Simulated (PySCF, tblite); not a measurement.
**C6H11P: geometry, infrared bands and NMR shifts**

Aim: predict the infrared bands and NMR shifts of C6H11P (`CC1=C(C(C)C)P1`).

Computed with tblite 0.8.0 and PySCF 2.14.0, with density-fitted response routines of our own, on a single molecule in the gas phase. Atoms are numbered from 0 throughout.

## Step 1: The molecule as given

18 atoms, charge 0, multiplicity 1; geometry from: force field or distance geometry start.

Bonds of the start (Å): C0–C1 1.51, C1–C2 1.33, C2–C3 1.52, C3–C4 1.53, C3–C5 1.50, C2–P6 1.83, P6–C1 1.85, C0–H7 1.09, C0–H8 1.11, C0–H9 1.10, C3–H10 1.10, C4–H11 1.12, C4–H12 1.10, C4–H13 1.11, C5–H14 1.11, C5–H15 1.11, C5–H16 1.12, P6–H17 1.46.

## Step 2: Relaxing the molecule with GFN2-xTB

Job settings and geometry (Å):

```
{"job": {"kind": "relax", "xc": "GFN2-xTB", "basis": "xTB"}, "charge": 0, "multiplicity": 1}
C      2.589400     0.787000    -0.080900
C      1.479500    -0.048500     0.519000
C      0.180700    -0.303600     0.692900
C     -1.264300     0.072800     0.383400
C     -1.809300    -1.145200    -0.361700
C     -1.212200     1.278900    -0.514800
P      1.204400    -1.512700     1.610300
H      3.486900     0.837400     0.540100
H      2.216100     1.827900    -0.207800
H      2.795100     0.405700    -1.092000
H     -1.829900     0.243400     1.307200
H     -1.157500    -1.288300    -1.263000
H     -2.872900    -1.032900    -0.626600
H     -1.628900    -2.061400     0.244000
H     -1.080000     0.971200    -1.573300
H     -2.091300     1.939200    -0.372200
H     -0.304000     1.877200    -0.234200
H      1.289300    -2.841900     1.018000
```

Run with:

```sh
$ OMP_NUM_THREADS=1 python probes_run.py task.json out
```

This one command runs all jobs of the session in turn.

Standard output:

```text
step      E/eV     max force
  0    -568.07320    1.714
  1    -568.25997    1.167
  2    -568.39914    1.029
  3    -568.47687    0.977
  4    -568.55672    0.919
  5    -568.60521    0.712
  6    -568.64680    0.471
  7    -568.66919    0.347
  8    -568.68218    0.263
  9    -568.69255    0.237
 10    -568.69759    0.188
 11    -568.70073    0.138
 12    -568.70250    0.102
 13    -568.70437    0.127
 14    -568.70699    0.204
 15    -568.71059    0.252
 16    -568.71442    0.210
 17    -568.71759    0.134
 18    -568.72030    0.122
 19    -568.72313    0.180
 20    -568.72602    0.203
 21    -568.72866    0.150
 22    -568.73084    0.128
 23    -568.73292    0.153
 24    -568.73541    0.152
 25    -568.73859    0.140
 26    -568.74220    0.143
 27    -568.74578    0.146
 28    -568.74900    0.154
 29    -568.75177    0.142
 30    -568.75433    0.127
 31    -568.75674    0.140
 32    -568.75858    0.151
 33    -568.75999    0.136
 34    -568.76115    0.088
 35    -568.76233    0.079
 36    -568.76304    0.076
 37    -568.76412    0.084
 38    -568.76488    0.070
 39    -568.76572    0.076
 40    -568.76668    0.086
 41    -568.76785    0.083
 42    -568.76897    0.085
 43    -568.76988    0.061
 44    -568.77055    0.070
 45    -568.77113    0.077
 46    -568.77174    0.066
 47    -568.77245    0.060
 48    -568.77289    0.058
 49    -568.77326    0.043
 50    -568.77354    0.041
 51    -568.77386    0.049
 52    -568.77422    0.056
 53    -568.77456    0.055
 54    -568.77485    0.047
 55    -568.77515    0.044
 56    -568.77556    0.072
 57    -568.77603    0.080
 58    -568.77642    0.054
 59    -568.77667    0.037
 60    -568.77685    0.038
 61    -568.77703    0.047
 62    -568.77719    0.042
 63    -568.77731    0.021
 64    -568.77741    0.028
 65    -568.77751    0.029
 66    -568.77762    0.027
 67    -568.77771    0.020
 68    -568.77778    0.020
 69    -568.77785    0.022
 70    -568.77793    0.030
 71    -568.77803    0.025
 72    -568.77811    0.018
 73    -568.77818    0.018
 74    -568.77825    0.022
 75    -568.77833    0.026
 76    -568.77841    0.018
 77    -568.77847    0.019
 78    -568.77852    0.018
 79    -568.77859    0.020
 80    -568.77870    0.029
 81    -568.77886    0.032
 82    -568.77906    0.043
 83    -568.77929    0.045
 84    -568.77960    0.048
 85    -568.78009    0.062
 86    -568.78084    0.067
 87    -568.78160    0.055
 88    -568.77805    0.302
 89    -568.78206    0.044
 90    -568.78222    0.029
 91    -568.78254    0.045
 92    -568.78264    0.023
 93    -568.78273    0.014
 94    -568.78276    0.014
 95    -568.78282    0.016
 96    -568.78288    0.019
 97    -568.78295    0.023
 98    -568.78301    0.017
 99    -568.78305    0.014
100    -568.78309    0.015
101    -568.78313    0.018
102    -568.78318    0.023
103    -568.78323    0.017
104    -568.78326    0.014
105    -568.78328    0.011
106    -568.78330    0.013
107    -568.78332    0.010
108    -568.78334    0.008
```

Step by step: (not every step is listed)

| step | energy from step 0 (eV) | largest force (eV/Å) |
| --- | --- | --- |
| 0 | 0.0000 | 1.7139 |
| 1 | -0.1868 | 1.1669 |
| 2 | -0.3259 | 1.0295 |
| 3 | -0.4037 | 0.9766 |
| 4 | -0.4835 | 0.9187 |
| 5 | -0.5320 | 0.7115 |
| 6 | -0.5736 | 0.4707 |
| 7 | -0.5960 | 0.3474 |
| 8 | -0.6090 | 0.2625 |
| 17 | -0.6444 | 0.1336 |
| 26 | -0.6690 | 0.1428 |
| 35 | -0.6891 | 0.0792 |
| 44 | -0.6973 | 0.0696 |
| 53 | -0.7014 | 0.0552 |
| 62 | -0.7040 | 0.0424 |
| 71 | -0.7048 | 0.0254 |
| 80 | -0.7055 | 0.0294 |
| 89 | -0.7089 | 0.0442 |
| 98 | -0.7098 | 0.0170 |
| 103 | -0.7100 | 0.0165 |
| 104 | -0.7101 | 0.0144 |
| 105 | -0.7101 | 0.0108 |
| 106 | -0.7101 | 0.0126 |
| 107 | -0.7101 | 0.0102 |
| 108 | -0.7101 | 0.0078 |

Distances of close pairs at the start and the end, largest changes first:

| bond | before (Å) | after (Å) | change (Å) |
| --- | --- | --- | --- |
| C2–C3 | 1.525 | 1.476 | -0.049 |
| C0–C1 | 1.513 | 1.469 | -0.044 |
| P6–H17 | 1.458 | 1.421 | -0.037 |
| C5–H16 | 1.123 | 1.088 | -0.036 |
| C4–H11 | 1.121 | 1.088 | -0.033 |
| C1–C2 | 1.335 | 1.307 | -0.028 |
| C4–H13 | 1.113 | 1.088 | -0.025 |
| C3–C5 | 1.505 | 1.528 | +0.024 |

The end geometry stands in the next job.

## Step 3: Infrared spectrum with GFN2-xTB

Job settings and geometry (Å):

```
{"job": {"kind": "ir", "xc": "GFN2-xTB", "basis": "xTB"}, "charge": 0, "multiplicity": 1}
C      2.580336     0.745858    -0.068132
C      1.526333    -0.101882     0.505148
C      0.251387    -0.342235     0.663918
C     -1.145601     0.037024     0.374109
C     -1.869414    -1.129966    -0.300604
C     -1.176357     1.291107    -0.498932
P      1.265530    -1.578191     1.589205
H      3.243979     1.103859     0.718479
H      2.139911     1.598240    -0.584312
H      3.179402     0.170793    -0.774346
H     -1.644134     0.246206     1.329199
H     -1.422394    -1.340135    -1.270299
H     -2.920102    -0.890454    -0.446355
H     -1.796540    -2.023592     0.315965
H     -0.673835     1.101757    -1.445093
H     -2.204764     1.579909    -0.703689
H     -0.676250     2.117253     0.001168
H      1.333757    -2.579236     0.582914
```

Standard output:

```text
mode    cm-1     km/mol
  1      30.4      1.00
  2      87.3      0.38
  3     115.7      0.12
  4     147.6      0.25
  5     204.4      0.00
  6     229.4      0.09
  7     251.1      0.82
  8     294.4      0.42
  9     305.4      0.78
 10     390.5      1.03
 11     486.8      2.12
 12     627.0      4.96
 13     659.8      1.13
 14     686.8      2.00
 15     805.5      0.66
 16     920.9      3.89
 17     938.3     13.38
 18     946.2      3.46
 19     984.6      2.11
 20    1012.9      4.62
 21    1041.6     47.98
 22    1073.8     20.01
 23    1137.8      5.80
 24    1147.1     10.01
 25    1196.6     15.72
 26    1287.3      0.70
 27    1302.5      4.50
 28    1384.6      2.76
 29    1399.8      3.99
 30    1413.0      1.09
 31    1455.0      5.34
 32    1464.8      7.94
 33    1490.4      2.03
 34    1493.4      0.44
 35    1498.9      3.82
 36    1504.7      4.83
 37    1877.4      3.67
 38    2071.0    292.66
 39    2903.2     31.29
 40    2996.1     14.25
 41    3006.7     29.19
 42    3010.5     15.57
 43    3028.4     12.60
 44    3030.5      1.95
 45    3033.3     58.56
 46    3034.7     35.48
 47    3038.3     61.18
 48    3040.2     24.94
```

The strongest bands and the atoms that carry them (share of the mass-weighted mode):

| cm⁻¹ | km/mol | atoms |
| --- | --- | --- |
| 1042 | 48.0 | H8 23 %, H7 16 %, C0 14 % |
| 2071 | 292.7 | H17 96 % |
| 2903 | 31.3 | H10 93 % |
| 3007 | 29.2 | H8 86 % |
| 3033 | 58.6 | H15 28 %, H13 25 %, H11 22 %, H14 14 % |
| 3035 | 35.5 | H14 40 %, H13 23 %, H12 14 %, H16 13 % |
| 3038 | 61.2 | H12 54 %, H11 15 %, H15 13 % |
| 3040 | 24.9 | H16 71 %, H14 13 %, H15 12 % |

## Step 4: Shielding tensors: PBE0/pcSseg-1

Same as in step 3 but for these lines:

```diff
@@ -1,2 +1,2 @@
-{"job": {"kind": "ir", "xc": "GFN2-xTB", "basis": "xTB"}, "charge": 0, "multiplicity": 1}
+{"job": {"kind": "nmr", "xc": "PBE0", "basis": "pcSseg-1"}, "charge": 0, "multiplicity": 1}
 C      2.580336     0.745858    -0.068132
```

With the program's defaults for keys left out, this is: GIAO PBE0/pcSseg-1 NMR shielding, non-relativistic, gas phase.

Standard output:

```text
coarse grid: 14960 points
cycle   1  E = -576.0037116074  dE =  7.749e-01  |g| = 3.905e-01  |ddm| = 3.899e+00
cycle   2  E = -575.9960521138  dE =  7.659e-03  |g| = 4.256e-01  |ddm| = 8.356e-01
cycle   3  E = -576.0439146265  dE = -4.786e-02  |g| = 7.333e-02  |ddm| = 5.293e-01
cycle   4  E = -576.0452593991  dE = -1.345e-03  |g| = 3.380e-02  |ddm| = 1.451e-01
cycle   5  E = -576.0455165762  dE = -2.572e-04  |g| = 1.027e-02  |ddm| = 4.207e-02
cycle   6  E = -576.0455395220  dE = -2.295e-05  |g| = 4.540e-03  |ddm| = 1.603e-02
cycle   7  E = -576.0455442644  dE = -4.742e-06  |g| = 9.706e-04  |ddm| = 5.336e-03
final grid: 138272 points
cycle   8  E = -576.0887425252  dE = -3.340e-05  |g| = 8.947e-03  |ddm| = 3.578e-02
cycle   9  E = -576.0887255999  dE =  1.693e-05  |g| = 1.183e-02  |ddm| = 2.079e-02
cycle  10  E = -576.0887633850  dE = -3.779e-05  |g| = 1.503e-03  |ddm| = 1.413e-02
cycle  11  E = -576.0887639573  dE = -5.723e-07  |g| = 3.007e-04  |ddm| = 2.039e-03
cycle  12  E = -576.0887639733  dE = -1.594e-08  |g| = 1.623e-04  |ddm| = 4.747e-04
cycle  13  E = -576.0887639799  dE = -6.664e-09  |g| = 2.991e-05  |ddm| = 2.105e-04
cycle  14  E = -576.0887639802  dE = -2.185e-10  |g| = 7.638e-06  |ddm| = 4.692e-05
converged SCF energy = -576.0887639802

GIAO shielding tensors (ppm)
atom      isotropic    diamagn.    paramagn.     s11        s22        s33       span
  0 C      170.305     249.151     -78.846    154.782    169.524    186.609     31.827
  1 C       68.698     265.813    -197.115    -69.484    112.371    163.206    232.690
  2 C       59.491     262.913    -203.422    -76.764    108.864    146.373    223.137
  3 C      153.086     244.942     -91.856    141.096    155.176    162.986     21.890
  4 C      164.619     247.886     -83.267    151.549    156.768    185.539     33.990
  5 C      163.105     249.153     -86.048    149.870    154.323    185.122     35.252
  6 P      581.698     965.493    -383.795    344.038    405.159    995.897    651.860
  7 H       29.311      27.144       2.168     25.128     26.820     35.986     10.859
  8 H       28.839      31.288      -2.449     22.764     29.553     34.200     11.436
  9 H       29.353      28.419       0.934     25.509     26.589     35.962     10.453
 10 H       28.942      30.869      -1.927     25.856     26.292     34.679      8.823
 11 H       30.972      31.130      -0.158     27.619     29.187     36.111      8.492
 12 H       30.462      29.704       0.758     26.259     27.900     37.227     10.968
 13 H       29.827      30.051      -0.224     24.756     28.608     36.117     11.361
 14 H       30.450      32.406      -1.956     27.367     29.219     34.763      7.396
 15 H       30.373      30.333       0.040     25.593     28.158     37.368     11.775
 16 H       30.010      31.719      -1.709     25.779     28.534     35.716      9.937
 17 H       30.131      31.847      -1.716     22.137     26.013     42.243     20.106
```

Run time: 23 s. Hardware: 1 thread of Arm Neoverse V2, shared host; peak memory 0.82 GiB.

The references, computed at this level on geometries of the same kind, shield at (ppm): ¹H TMS 31.72, ¹³C TMS 186.9, ³¹P H3PO4 318.4. Their shielding less the atom's gives the shift. The references are single molecules in the gas phase. Atoms listed in one row are averaged.

| atoms | environment | σ (ppm) | δ (ppm) | δ scaled to CDCl3 |
| --- | --- | --- | --- | --- |
| C2 | fully substituted alkene carbon | 59.5 | 127.4 | 122.5 |
| C1 | fully substituted alkene carbon | 68.7 | 118.2 | 113.5 |
| C3 | allylic sp3 CH | 153.1 | 33.8 | 31.1 |
| C4, C5 | methyl carbon | 163.9 | 23.1 | 20.6 |
| C0 | allylic methyl carbon | 170.3 | 16.6 | 14.3 |
| H10 | hydrogen on an allylic sp3 CH | 28.94 | 2.77 | 2.72 |
| H7, H8, H9 | hydrogen on an allylic methyl carbon | 29.17 | 2.55 | 2.51 |
| H17 | hydrogen on a phosphorus bonded to 2 C, in a 3-membered ring | 30.13 | 1.59 | – |
| H11, H12, H13, H14, H15, H16 | hydrogen on a methyl carbon | 30.35 | 1.37 | 1.40 |
| P6 | phosphorus bonded to 2 C, H, in a 3-membered ring | 581.7 | -263.3 | – |

The scaled column applies a straight-line fit of computed shieldings to shifts measured in CDCl3 (root-mean-square error 0.16 ppm for H, 1.9 ppm for C).

The run also stored atomic charges by several schemes (e):

| atoms | Mulliken | IAO | Hirshfeld | ESP fit |
| --- | --- | --- | --- | --- |
| C0 | -0.15 | -0.43 | -0.11 | -0.46 |
| C1 | -0.37 | -0.13 | -0.03 | 0.25 |
| C2 | -0.18 | -0.14 | -0.03 | -0.35 |
| C3 | -0.31 | -0.10 | -0.01 | 0.67 |
| C4, C5 | -0.22 | -0.41 | -0.12 | -0.70 |
| P6 | 0.21 | 0.21 | 0.02 | -0.25 |

Mayer bond orders: C0–C1 1.12, C1–C2 1.72, C2–C3 0.96, C3–C4 1.03, C3–C5 1.04, C2–P6 0.89, P6–C1 0.89.

Ring of atoms C1, C2, P6: NICS(0) -29.0, NICS(1) -8.4, NICS(1)zz -16.0 ppm.

The two faces differ (NICS(1)zz -19.0 and -13.0 ppm).

In rings of three or four atoms NICS is ruled by the nearby σ bonds, so it says little on aromaticity.

## Step 5: Summary of results

| quantity | value |
| --- | --- |
| strongest single infrared mode (GFN2-xTB) | 2071 cm⁻¹, 293 km/mol |
| zero-point energy (GFN2-xTB) | 93.6 kcal/mol |
| ¹³C shifts against TMS (PBE0/pcSseg-1) | 127.4, 118.2, 33.8, 23.1, 16.6 ppm |
| ¹H shifts against TMS (PBE0/pcSseg-1) | 2.77, 2.55, 1.59, 1.37 ppm |
| ³¹P shifts against H3PO4 (PBE0/pcSseg-1) | -263.3 ppm |

Over 108 steps the energy fell by 0.710 eV; of the bonded pairs, C2–C3 changed most, 1.525 to 1.476 Å. No mode is imaginary among the 48: a minimum at this level. The strongest single mode, at 2071 cm⁻¹, moves mainly H17. GFN2-xTB is a fitted tight-binding method: band positions and strengths are rough. Its intensities can rank the bands wrongly. H10 (hydrogen on an allylic sp3 CH) lies farthest downfield among hydrogen, at 2.77 ppm; allylic position. At PBE0/pcSseg-1: The largest span, 652 ppm, is at P6, where the paramagnetic term is -384 ppm.
